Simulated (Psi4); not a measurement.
# UMP2/def2-SVPD (density fitting, core potential, density fitting for correlation) run of CH3FSb (SMILES [CH3][Sb][F])

Aim: the energy change on altering one bond length of CH3FSb at UMP2/def2-SVPD (density fitting, core potential, density fitting for correlation), from 2 runs. 

The calculation is run with Psi4 1.11.

## (1) Starting point

CH3FSb: 6 atoms, total charge 0, spin state doublet. SMILES: `[CH3][Sb][F]`. Geometry: relaxed at PBE0-D4/def2-TZVP.

Bond lengths: C1–Sb2 2.143 Å, Sb2–F3 1.927 Å, C1–H4 1.092 Å, C1–H5 1.091 Å, C1–H6 1.091 Å. Angles: C1–Sb2–F3 93.2°, Sb2–C1–H4 109.6°, Sb2–C1–H5 109.5°, Sb2–C1–H6 109.5°, H4–C1–H5 109.4°, H4–C1–H6 109.4°, H5–C1–H6 109.4°.

## (2) Energy and gradient at UMP2/def2-SVPD (density fitting, core potential, density fitting for correlation)

ch3fsb.py

```python
import psi4

psi4.set_memory(1600000000)
psi4.set_num_threads(1)
psi4.core.set_output_file('run.log', False)

molecule = psi4.geometry("""
0 2
C
Sb 1 2.143473
F 2 1.927232 1 93.17154
H 1 1.09194 2 109.60999 3 179.80685
H 1 1.090621 4 109.44094 2 120.04447
H 1 1.090758 5 109.40934 4 -119.89661
""")

psi4.set_options({
    'basis': 'def2-SVPD',
    'reference': 'uhf',
    'scf_type': 'df',
    'num_frozen_docc': 6,
    'mp2_type': 'df',
})

e_tot = psi4.gradient("mp2")
print('gradient / Eh bohr^-1')
print(e_tot.np.round(6))
```

Command:

```sh
$ python ch3fsb.py
```

run.log:

```text
[...]
    !!!  WARNING: ECP capability is in beta. Please check occupations closely.  !!!
[...]
  Running in c1 symmetry.
[...]
  Nuclear repulsion =  127.929902268979205
[...]
  Multiplicity = 2
[...]
  Nalpha       = 21
  Nbeta        = 20
[...]
    Number of basis functions: 99
[...]
   @DF-UHF iter   1:  -378.05848675651691   -1.97559e+00   5.57025e-03 ADIIS/DIIS
[...]
   @DF-UHF iter  21:  -378.21900247304200   -3.41061e-13   5.98733e-11 DIIS
[...]
   @S^2 Observed:                7.672244770E-01
[...]
    Orbital Energies [Eh]
    ---------------------
    Alpha Occupied:
       1A    -26.241260     2A    -11.245181     3A     -6.554468
       4A     -4.626146     5A     -4.624437     6A     -4.616741
       7A     -1.667538     8A     -1.654605     9A     -1.651637
      10A     -1.646379    11A     -1.646230    12A     -1.481878
      13A     -0.950454    14A     -0.734238    15A     -0.619197
      16A     -0.612457    17A     -0.583004    18A     -0.578855
      19A     -0.552524    20A     -0.391675    21A     -0.316706
    Alpha Virtual:
      22A      0.062586    23A      0.086709    24A      0.095564
      25A      0.154243    26A      0.177532    27A      0.180095
[...]
  @DF-UHF Final Energy:  -378.21900247304200
   => Energetics <=
    Nuclear Repulsion Energy =            127.9299022689792054
    One-Electron Energy =                -866.7870459778904433
    Two-Electron Energy =                 360.6381412358692842
    Total Energy =                       -378.2190024730419964
  UHF NO Occupations:
  HONO-2 :   19  A 1.9992868
  HONO-1 :   20  A 1.9924055
[...]
 Multipole Moments:
 ------------------------------------------------------------------------------------
     Multipole            Electronic (a.u.)      Nuclear  (a.u.)        Total (a.u.)
 ------------------------------------------------------------------------------------
 L = 1.  Multiply by 2.5417464519 to convert [e a0] to [Debye]
 Dipole X            :          0.0001686           -0.0001372            0.0000314
 Dipole Y            :         15.5421404          -14.4457497            1.0963907
 Dipole Z            :         20.6194483          -21.0655099           -0.4460616
 Magnitude           :                                                    1.1836568
[...]
	Warning: cc_lambda option is changed to TRUE
	For this residual convergence, default PCG convergence is:     1.00e-07
[...]
	DF-SCS-MP2 Total Energy (a.u.)     :  -378.66733595825815
	DF-SOS-MP2 Total Energy (a.u.)     :  -378.66175843162284
	DF-SCS(N)-MP2 Total Energy (a.u.)  :  -378.42827884916176
[...]
	DF-MP2 Total Energy (a.u.)         :  -378.67849101152888
[...]
```

Standard output:

```text
gradient / Eh bohr^-1
[[-9.0000e-05  3.2100e-04 -1.0040e-03]
 [ 4.0000e-06 -2.3854e-02 -5.6560e-03]
 [-4.0000e-06  2.3334e-02 -7.4100e-04]
 [ 2.1000e-05 -4.9890e-03  2.3960e-03]
 [ 4.3910e-03  2.6270e-03  2.5200e-03]
 [-4.3220e-03  2.5620e-03  2.4850e-03]]
```

Run time: 6.9 s. Hardware: 1 thread of Intel Xeon 6975P-C (Granite Rapids), shared host; peak memory 0.66 GiB.

## (3) The distorted shape at the same level

ch3fsb.xyz

```xyz
6
CH3FSb
C     -0.385658     0.119888    -0.524876
Sb    -0.191258    -1.464612     0.905524
F      1.647642    -1.035412     1.290824
H     -1.395658     0.117088    -0.939876
H      0.337342    -0.025412    -1.328376
H     -0.159100     1.267800     0.061800
```

job.py

```python
import psi4

psi4.set_memory('1600 MB')
psi4.set_num_threads(1)
psi4.set_output_file('psi4.out', False)

with open('ch3fsb.xyz') as f:
    atoms = ''.join(f.readlines()[2:])
m = psi4.geometry('0 2\n' + atoms + '')

psi4.set_options({
    'reference': 'uhf',
    'scf_type': 'df',
    'num_frozen_docc': 6,
    'mp2_type': 'df',
})

e_tot, wfn = psi4.gradient('mp2/def2-SVPD', return_wfn=True)
print('gradient / Eh bohr^-1')
print(e_tot.np.round(6))
print(f'energy = {wfn.energy():.10f} Eh')
```

Command:

```sh
$ python job.py
```

psi4.out:

```text
[...]
    !!!  WARNING: ECP capability is in beta. Please check occupations closely.  !!!
[...]
  Running in c1 symmetry.
[...]
  Nuclear repulsion =  127.118945787361454
[...]
  Multiplicity = 2
[...]
  Nalpha       = 21
  Nbeta        = 20
[...]
    Number of basis functions: 99
[...]
   @DF-UHF iter   1:  -378.02692687371513   -2.17143e+00   5.72002e-03 DIIS/ADIIS
[...]
   @DF-UHF iter  22:  -378.19720171214738    3.97904e-13   6.89599e-11 DIIS
[...]
   @S^2 Observed:                7.673609107E-01
[...]
    Orbital Energies [Eh]
    ---------------------
    Alpha Occupied:
       1A    -26.241600     2A    -11.266170     3A     -6.555845
       4A     -4.627469     5A     -4.625784     6A     -4.618195
       7A     -1.668757     8A     -1.655881     9A     -1.653112
      10A     -1.647787    11A     -1.647627    12A     -1.482161
      13A     -0.933569    14A     -0.732499    15A     -0.618743
      16A     -0.612705    17A     -0.584405    18A     -0.555231
      19A     -0.533808    20A     -0.392466    21A     -0.316168
    Alpha Virtual:
      22A      0.060182    23A      0.086294    24A      0.094781
      25A      0.154509    26A      0.173048    27A      0.179760
[...]
  @DF-UHF Final Energy:  -378.19720171214738
   => Energetics <=
    Nuclear Repulsion Energy =            127.1189457873614543
    One-Electron Energy =                -865.1715337952175560
    Two-Electron Energy =                 359.8553862957087404
    Total Energy =                       -378.1972017121473755
  UHF NO Occupations:
  HONO-2 :   19  A 1.9992864
  HONO-1 :   20  A 1.9924708
[...]
 Multipole Moments:
 ------------------------------------------------------------------------------------
     Multipole            Electronic (a.u.)      Nuclear  (a.u.)        Total (a.u.)
 ------------------------------------------------------------------------------------
 L = 1.  Multiply by 2.5417464519 to convert [e a0] to [Debye]
 Dipole X            :        -12.9619531           11.8740453           -1.0879078
 Dipole Y            :        -19.6693322           19.6508322           -0.0185000
 Dipole Z            :         11.0903764          -11.5638962           -0.4735198
 Magnitude           :                                                    1.1866367
[...]
	Warning: cc_lambda option is changed to TRUE
	For this residual convergence, default PCG convergence is:     1.00e-07
[...]
	DF-SCS-MP2 Total Energy (a.u.)     :  -378.64866163060458
	DF-SOS-MP2 Total Energy (a.u.)     :  -378.64327832177310
	DF-SCS(N)-MP2 Total Energy (a.u.)  :  -378.40680131345636
[...]
	DF-MP2 Total Energy (a.u.)         :  -378.65942824826755
[...]
```

Standard output:

```text
gradient / Eh bohr^-1
[[-0.013633 -0.065654 -0.03763 ]
 [ 0.021385  0.008729 -0.000108]
 [-0.021974 -0.00525  -0.004445]
 [ 0.005624 -0.003622  0.001395]
 [-0.005197 -0.003048  0.003735]
 [ 0.013794  0.068845  0.037054]]
energy = -378.6594282483 Eh
```

It took 7.5 s on 1 thread of Intel Xeon 6975P-C (Granite Rapids), shared host; peak memory 0.66 GiB.

## (4) Outcome

Level: UMP2/def2-SVPD (density fitting, core potential, density fitting for correlation), 6 core orbitals frozen.

| quantity | value |
| --- | --- |
| first shape: total energy | -378.67849 Eh |
| first shape: HOMO energy (Hartree–Fock orbitals) (highest over α and β) | -8.62 eV |
| first shape: LUMO energy (Hartree–Fock orbitals) (lowest over α and β) | 0.78 eV |
| first shape: correlation energy (6 core orbitals frozen) | -459.5 mEh |
| first shape: ⟨S²⟩ of the reference determinant | 0.767 |
| first shape: largest force on an atom | 1.261 eV/Å |
| distorted shape: total energy | -378.65943 Eh |
| distorted shape: HOMO energy (Hartree–Fock orbitals) (highest over α and β) | -8.60 eV |
| distorted shape: LUMO energy (Hartree–Fock orbitals) (lowest over α and β) | 0.75 eV |
| distorted shape: correlation energy (6 core orbitals frozen) | -462.2 mEh |
| distorted shape: ⟨S²⟩ of the reference determinant | 0.767 |
| distorted shape: largest force on an atom | 4.082 eV/Å |
| energy change with the C1–H6 bond stretched from 1.091 to 1.309 Å | 0.519 eV |

With the C1–H6 bond stretched from 1.091 to 1.309 Å the energy rises by 0.52 eV (12.0 kcal/mol). The first shape isn't relaxed at this level, so the change isn't measured from a minimum. The largest force (first shape) is 1.26 eV/Å: the shape isn't a stationary point for this species at this level.
